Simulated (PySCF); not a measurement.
# C₃H₇AlN₂O: NMR shifts, electronic excitations and K edges in gas and solvents, part 2 of 2

PySCF 2.14.0. Atoms count from 0.

## Step 6: TDDFT and polarisability: wB97X-D/def2-SVPD in acetone

The job: settings as JSON, then the geometry in Å.

```
{"job": {"kind": "uv", "xc": "wB97X-D", "basis": "def2-SVPD", "solvent": "acetone", "nstates": 6, "ntriplets": 0}, "charge": 0, "multiplicity": 1}
C      3.262767     1.187071     0.074198
C      1.951529     0.577925     0.146753
N      0.909506     0.091378     0.206407
Al    -1.011315    -0.854864     0.379688
N     -2.961425    -1.114718    -0.298217
C     -2.659488    -0.243770    -1.202803
O     -1.462285     0.217327    -1.154456
H      4.003227     0.540289     0.565797
H      3.549991     1.327394    -0.977635
H      3.249353     2.166114     0.573918
H     -1.236690    -0.204947     1.822941
H     -0.362284    -2.291220     0.111666
H     -3.890050    -1.518439    -0.283353
H     -3.343663     0.120135    -1.992079
```

With the program's defaults for keys left out, this is: TDDFT wB97X-D/def2-SVPD, vertical, IEF-PCM acetone (non-equilibrium linear response), core orbitals frozen in the response.

The program printed:

```text
coarse grid: 12432 points
cycle   1  E = -545.1379445796  dE =  8.318e-01  |g| = 8.265e-01  |ddm| = 5.282e+00
cycle   2  E = -545.0606337753  dE =  7.731e-02  |g| = 1.098e+00  |ddm| = 2.004e+00
cycle   3  E = -545.2858877903  dE = -2.253e-01  |g| = 9.703e-02  |ddm| = 1.057e+00
cycle   4  E = -545.2873106012  dE = -1.423e-03  |g| = 6.093e-02  |ddm| = 1.547e-01
cycle   5  E = -545.2881249149  dE = -8.143e-04  |g| = 6.055e-03  |ddm| = 7.600e-02
cycle   6  E = -545.2881349966  dE = -1.008e-05  |g| = 4.147e-03  |ddm| = 1.438e-02
cycle   7  E = -545.2881386174  dE = -3.621e-06  |g| = 9.539e-04  |ddm| = 6.500e-03
final grid: 116312 points
cycle   8  E = -545.3662012233  dE = -6.173e-05  |g| = 8.504e-03  |ddm| = 1.329e-01
cycle   9  E = -545.3661920470  dE =  9.176e-06  |g| = 1.089e-02  |ddm| = 2.281e-02
cycle  10  E = -545.3662159945  dE = -2.395e-05  |g| = 1.098e-03  |ddm| = 1.024e-02
cycle  11  E = -545.3662162335  dE = -2.390e-07  |g| = 4.437e-04  |ddm| = 2.152e-03
cycle  12  E = -545.3662162820  dE = -4.850e-08  |g| = 1.478e-04  |ddm| = 1.013e-03
cycle  13  E = -545.3662162872  dE = -5.226e-09  |g| = 4.262e-05  |ddm| = 2.540e-04
cycle  14  E = -545.3662162877  dE = -5.081e-10  |g| = 2.100e-05  |ddm| = 7.885e-05
converged SCF energy = -545.3662162877

Static polarisability (au): isotropic 104.702, principal 86.503 98.026 129.576

Singlet excitations
state   eV       nm        f      main configurations
  1   6.9920    177.3   0.00042   H-2->L+3 0.57, H-2->L+1 0.18
  2   7.1015    174.6   0.10704   H->L+3 0.40, H-1->L+3 0.31, H-1->L+1 0.17
  3   7.2038    172.1   0.06312   H->L 0.54, H->L+2 0.11, H-2->L+3 0.08
  4   7.5508    164.2   0.13192   H->L+1 0.66, H-1->L+1 0.12
  5   7.5959    163.2   0.00535   H-3->L+3 0.73, H-3->L+1 0.20
  6   7.6601    161.9   0.02338   H->L+2 0.22, H-1->L 0.20, H->L+5 0.18
```

It took 25 s on 1 thread, shared host.

This run: HOMO -9.65 eV, LUMO 1.75 eV; lowest singlet 6.99 eV.

## Step 7: TDDFT and polarisability: wB97X-D/def2-SVPD in dichloromethane

Settings changed since step 6:

```diff
@@ -1,2 +1,2 @@
-{"job": {"kind": "uv", "xc": "wB97X-D", "basis": "def2-SVPD", "solvent": "acetone", "nstates": 6, "ntriplets": 0}, "charge": 0, "multiplicity": 1}
+{"job": {"kind": "uv", "xc": "wB97X-D", "basis": "def2-SVPD", "solvent": "dichloromethane", "nstates": 6, "ntriplets": 0}, "charge": 0, "multiplicity": 1}
 C      3.262767     1.187071     0.074198
```

Method: TDDFT wB97X-D/def2-SVPD, vertical, IEF-PCM dichloromethane (non-equilibrium linear response), core orbitals frozen in the response.

The program printed:

```text
coarse grid: 12432 points
cycle   1  E = -545.1338620339  dE =  8.359e-01  |g| = 8.303e-01  |ddm| = 5.283e+00
cycle   2  E = -545.0518181312  dE =  8.204e-02  |g| = 1.112e+00  |ddm| = 2.005e+00
cycle   3  E = -545.2835707597  dE = -2.318e-01  |g| = 9.945e-02  |ddm| = 1.067e+00
cycle   4  E = -545.2850679179  dE = -1.497e-03  |g| = 6.185e-02  |ddm| = 1.559e-01
cycle   5  E = -545.2859051369  dE = -8.372e-04  |g| = 6.125e-03  |ddm| = 7.655e-02
cycle   6  E = -545.2859148270  dE = -9.690e-06  |g| = 4.335e-03  |ddm| = 1.404e-02
cycle   7  E = -545.2859187227  dE = -3.896e-06  |g| = 8.995e-04  |ddm| = 6.497e-03
final grid: 116312 points
cycle   8  E = -545.3639998419  dE = -6.173e-05  |g| = 8.413e-03  |ddm| = 1.328e-01
cycle   9  E = -545.3639906583  dE =  9.184e-06  |g| = 1.082e-02  |ddm| = 2.254e-02
cycle  10  E = -545.3640143018  dE = -2.364e-05  |g| = 1.104e-03  |ddm| = 1.017e-02
cycle  11  E = -545.3640145414  dE = -2.396e-07  |g| = 4.462e-04  |ddm| = 2.142e-03
cycle  12  E = -545.3640145896  dE = -4.813e-08  |g| = 1.498e-04  |ddm| = 9.945e-04
cycle  13  E = -545.3640145948  dE = -5.265e-09  |g| = 4.290e-05  |ddm| = 2.485e-04
cycle  14  E = -545.3640145953  dE = -4.849e-10  |g| = 2.037e-05  |ddm| = 7.583e-05
converged SCF energy = -545.3640145953

Static polarisability (au): isotropic 101.825, principal 83.319 94.979 127.177

Singlet excitations
state   eV       nm        f      main configurations
  1   6.9691    177.9   0.00109   H-2->L+3 0.58, H-2->L+1 0.13, H->L 0.08
  2   7.0834    175.0   0.10732   H-1->L+3 0.39, H->L+3 0.38, H-1->L+1 0.14
  3   7.1498    173.4   0.06269   H->L 0.57, H-2->L+3 0.12, H->L+2 0.09
  4   7.4769    165.8   0.14331   H->L+1 0.73, H-1->L+1 0.09
  5   7.5784    163.6   0.00521   H-3->L+3 0.79, H-3->L+1 0.14
  6   7.6334    162.4   0.04443   H->L+2 0.32, H->L+5 0.20, H-1->L 0.14
```

Run time: 23 s. Hardware: 1 thread, shared host.

In short: HOMO -9.57 eV, LUMO 1.76 eV; lowest singlet 6.97 eV.

## Step 8: K-edge absorption: BHandHLYP/def2-SVPD+aug-pcX-1+pcseg-1

Settings changed since step 7:

```diff
@@ -1,2 +1,2 @@
-{"job": {"kind": "uv", "xc": "wB97X-D", "basis": "def2-SVPD", "solvent": "dichloromethane", "nstates": 6, "ntriplets": 0}, "charge": 0, "multiplicity": 1}
+{"job": {"kind": "xas", "xc": "BHandHLYP", "basis": {"default": "aug-pcX-1", "H": "pcseg-1", "Al": "def2-SVPD"}}, "charge": 0, "multiplicity": 1}
 C      3.262767     1.187071     0.074198
```

With the program's defaults for keys left out, this is: core-valence-separated TDA BHandHLYP/aug-pcX-1 H:pcseg-1 Al:def2-SVPD, K edges, non-relativistic, gas phase.

The program printed:

```text
coarse grid: 12432 points
cycle   1  E = -545.2415982971  dE =  8.871e-01  |g| = 8.185e-01  |ddm| = 4.441e+00
cycle   2  E = -545.1075710906  dE =  1.340e-01  |g| = 1.218e+00  |ddm| = 1.493e+00
cycle   3  E = -545.3843695431  dE = -2.768e-01  |g| = 1.371e-01  |ddm| = 9.033e-01
cycle   4  E = -545.3869476411  dE = -2.578e-03  |g| = 8.464e-02  |ddm| = 1.795e-01
cycle   5  E = -545.3883759802  dE = -1.428e-03  |g| = 9.105e-03  |ddm| = 8.879e-02
cycle   6  E = -545.3883869941  dE = -1.101e-05  |g| = 7.114e-03  |ddm| = 1.252e-02
cycle   7  E = -545.3883963374  dE = -9.343e-06  |g| = 8.934e-04  |ddm| = 7.228e-03
final grid: 116312 points
cycle   8  E = -545.4549273407  dE = -6.811e-05  |g| = 3.285e-03  |ddm| = 3.763e-02
cycle   9  E = -545.4549270280  dE =  3.126e-07  |g| = 3.293e-03  |ddm| = 6.644e-03
cycle  10  E = -545.4549290932  dE = -2.065e-06  |g| = 7.722e-04  |ddm| = 3.375e-03
cycle  11  E = -545.4549291963  dE = -1.031e-07  |g| = 2.771e-04  |ddm| = 8.436e-04
cycle  12  E = -545.4549292101  dE = -1.379e-08  |g| = 7.228e-05  |ddm| = 2.308e-04
cycle  13  E = -545.4549292111  dE = -1.034e-09  |g| = 2.700e-05  |ddm| = 7.349e-05
cycle  14  E = -545.4549292113  dE = -1.464e-10  |g| = 1.396e-05  |ddm| = 4.280e-05
converged SCF energy = -545.4549292113

C K edge
   eV          f      from atoms
  284.236   0.06849   C1
  284.290   0.06762   C1
  284.520   0.08449   C5
  286.651   0.00143   C0
  286.723   0.01134   C0
  286.745   0.01184   C0
  287.640   0.00092   C1
  288.070   0.02797   C0
  288.079   0.02767   C0
  288.327   0.02211   C5
  288.471   0.02619   C0
  288.686   0.03321   C0
  289.394   0.00250   C1
  289.451   0.00049   C1
  289.483   0.00054   C1
  289.533   0.00080   C5

N K edge
   eV          f      from atoms
  397.520   0.03981   N4
  397.621   0.05954   N2
  397.624   0.06003   N2
  399.453   0.01764   N4
  400.957   0.00011   N4
  401.216   0.00038   N4
  401.307   0.00281   N4
  401.542   0.00018   N4
  401.558   0.00158   N2
  401.818   0.00115   N4
  401.845   0.00141   N4
  401.967   0.00271   N4

O K edge
   eV          f      from atoms
  531.048   0.02640   O6
  533.232   0.00163   O6
  533.546   0.00317   O6
  533.742   0.00016   O6
  533.827   0.00055   O6
  534.161   0.00343   O6
  534.626   0.00431   O6
  534.693   0.00321   O6
```

It took 21 s on 1 thread, shared host.

## Step 9: Side by side: NMR shifts

Shifts (ppm) of some atoms, chosen among heavy atoms and hydrogens apart, with basis size and wall time:

```csv
run,C5,C1,H12,H7,N2,Al3,O6,functions,time
PBE0/pcSseg-1 in acetone,180.7,129.6,6.78,2.49,243.6,-8.9,256.2,161,16 s
PBE0/pcSseg-1 in dichloromethane,180.2,128.7,6.72,2.44,245.2,-7.9,256.7,161,14 s
```

The continuum's effect on the ground state:

```
        solvent      ε  polarisation energy (Eh)  μ (D)
dichloromethane   8.93                   -0.0239   5.89
        acetone  20.49                   -0.0269   5.96
```

## Step 10: Run by run: electronic excitations

Excitations and ground-state properties, with basis size and wall time:

| run | lowest singlet (eV) | brightest (eV) | f | gap (eV) | α (Å³) | μ (D) | functions | time |
| --- | --- | --- | --- | --- | --- | --- | --- | --- |
| wB97X-D/def2-SVPD | 6.37 | 7.05 | 0.092 | 10.40 | 12.15 | 5.16 | 203 | 28 s |
| wB97X-D/def2-SVPD in acetone | 6.99 | 7.55 | 0.132 | 11.39 | 15.52 | 6.02 | 203 | 25 s |
| wB97X-D/def2-SVPD in dichloromethane | 6.97 | 7.48 | 0.143 | 11.33 | 15.09 | 5.95 | 203 | 23 s |

The continuum's effect on the ground state:

```
        solvent      ε  polarisation energy (Eh)  μ (D)
dichloromethane   8.93                   -0.0239   5.95
        acetone  20.49                   -0.0270   6.02
```

## Step 11: Results

What follows sums up all 2 parts.

| quantity | value |
| --- | --- |
| point group | C1 |
| rotational constants (main isotopes) | 7.59, 0.90, 0.82 GHz |
| ¹³C shifts against TMS (PBE0/pcSseg-1, acetone) | 180.7, 129.6, 2.1 ppm |
| ¹H shifts against TMS (PBE0/pcSseg-1, acetone) | 8.21, 6.78, 3.56, 3.56, 2.49, 2.48, 2.47 ppm |
| ¹⁵N shifts against NH3 (PBE0/pcSseg-1, acetone) | 243.6, 198.5 ppm |
| ²⁷Al shifts against AlH4- (PBE0/pcSseg-1, acetone) | -8.9 ppm |
| ¹⁷O shifts against H2O (PBE0/pcSseg-1, acetone) | 256.2 ppm |
| lowest singlet (wB97X-D/def2-SVPD) | 6.37 eV (195 nm), f = 0.013 |
| brightest single state of those computed | state 4, 7.05 eV, f = 0.092 |
| C K edge | first line 284.24 eV, strongest 284.52 eV (f = 0.084) |
| N K edge | first line 397.52 eV, strongest 397.62 eV (f = 0.060) |
| O K edge | first line 531.05 eV, strongest 531.05 eV (f = 0.026) |
| range of the shift of N2 | 243.6 to 245.2 ppm |
| range of the lowest singlet | 6.37 to 6.99 eV |

What this shows: Over 13 steps the energy fell by 0.244 eV; of the close pairs, N2–Al3 changed most, 2.029 to 2.148 Å. Shifts at one fixed geometry are not the observed spectrum, which averages over the motion. The lowest singlet, at 6.37 eV, is HOMO→LUMO 0.79, HOMO→LUMO+1 0.14 and is weak; of the 6 states computed, the strongest absorption comes from state 4 at 7.05 eV. At the C edge the strongest single line lifts a 1s electron of C5 into several orbitals, led by LUMO+7 (weight 0.50), 0.3 eV above the first line. At the O edge the strongest single line lifts a 1s electron of O6 into several orbitals, led by LUMO+7 (weight 0.60), and it is the first line. Absolute edge energies from this method are off by several eV; spacings are better. The continuum holds electrostatics alone: no hydrogen bonds to the solvent, and the gas-phase geometry is kept. The lowest singlet runs from 6.37 eV (wB97X-D/def2-SVPD) to 6.99 eV (wB97X-D/def2-SVPD in acetone), while the orbital gap spans 10.40 to 11.39 eV. The lowest state need not be the same one in every run.
